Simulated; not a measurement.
# LuBr3: one candidate of a structure search

Aim: relax a trial structure of LuBr3 and see where it ends.

Method: DFT PBE, scalar-relativistic, plane waves, PAW.

## 1. The system as given

Symmetry: P6mm, No. 183, hexagonal system. Conventional cell: a = 4.782 Å, b = 4.782 Å, c = 7.841 Å, α = 90.00°, β = 90.00°, γ = 120.00°. Lu (site symmetry 6mm) has 1 Br at 2.07 Å as nearest neighbours. Br (site symmetry 3m) has 6 Br at 2.76 to 2.78 Å as nearest neighbours. Around Br (site symmetry 6mm) lie 1 Lu at 2.07 Å.

Structure file:

```
Lu Br
1.0
     4.78188    0.00000    0.00000
    -2.39094    4.14123    0.00000
     0.00000    0.00000    7.84059
Lu Br
1 3
Direct
  0.00000 0.00000 0.91794
  0.33333 0.66667 0.60844
  0.66667 0.33333 0.60844
  0.00000 0.00000 0.65347
```

Recipe of the guess: random cell by space group and Wyckoff sites (P6mm, No. 183). Its size is a rough estimate.

## 2. The guess as it stands, on a coarse mesh

The input, input.yaml:

```yaml
crystal:
  lattice:
    - [4.78188228, 0.0, 0.0]
    - [-2.39094114, 4.14123153, 0.0]
    - [0.0, 0.0, 7.84059353]
  atoms:
    - { symbol: Lu, position: [0.0, 0.0, 0.91794279] }
    - { symbol: Br, position: [0.33333333, 0.66666667, 0.60843854] }
    - { symbol: Br, position: [0.66666667, 0.33333333, 0.60843854] }
    - { symbol: Br, position: [0.0, 0.0, 0.65346921] }
basis:
  ecutwfc: 420
kpoints:
  mp_grid: { grid: [6, 6, 2] }
hamiltonian:
  xc: pbe
scf:
  occupations: { method: gaussian, width: 0.1 }
  lower_state_search: "off"
output:
  forces: true
  stress: true
  eigenvalues: true
```

On the command line:

```console
$ dft run input.yaml --threads 1 --pin off --max-ram 2560MiB --backend cpu --events-out ev --progress --plain --runs-dir out
```

Output (excerpt; [...] marks lines left out):

```text
Warning: RAYON_NUM_THREADS=1 ignored (pool sized by the plan → 1); use --threads N
[...]
Pseudopotentials: kind: paw
Pseudopotential: Lu, paw, valence charge 25, recommended cutoff 420 eV (normal), Lu.paw
Pseudopotential: Br, paw, valence charge 7, recommended cutoff 420 eV (normal), Br.paw
Functional definition: PBE
[...]
Crystal: 4 atoms, lattice volume = 155.266 Å³
Basis set: ecut = 420 eV, 3009 PW (Γ), exchange–correlation on 64×64×108 points (8 copies of the dense FFT grid, shifted against one another)
Bands: 28, of which v1, the nominal top of the filled ones, is band 23 counted from 1 (22 counted from 0)
Symmetry: 12 space group operations
Space group: P6mm (ITA 183), of the structure as read, at distance tolerance 5.4e-5 Å
[...]
SCF converged after 10 iterations
Free energy (F): -23076.664813 eV
[...]
E sigma→0 (E₀):  -23076.650929 eV
Entropy (-TS):   -0.027768 eV (-6.942 meV/atom)
Fermi energy:    4.855992 eV
[...]
--- Forces (eV/Å), atoms counted from 1 ---
  atom   1  Lu    -0.00000000     0.00000000    10.99994320
  atom   2  Br     0.00000000    -0.00000000    -0.15316863
  atom   3  Br     0.00000000     0.00000000    -0.15316863
  atom   4  Br     0.00000000     0.00000000   -10.69346996
[...]
--- Stress (GPa, compression-positive) ---
       16.284414      -0.000000       0.000000
       -0.000000      16.284414       0.000000
        0.000000       0.000000      23.347752
  P = ⅓ Tr σ = 18.6389 GPa (186.389 kbar)
--- Band table (eV; the first three rows and the last of 14) ---
[... band rows left out ...]
[...]
```

It took 8.3 s on 1 thread of Arm Neoverse V2, shared host; peak memory 0.42 GiB.

The probe gives pressure 18.6 GPa, largest force 11.00 eV/Å, gap on this mesh none (metal). A guess like this is first relaxed loosely on the coarse mesh.

(Part 1 of 4 ends here.)
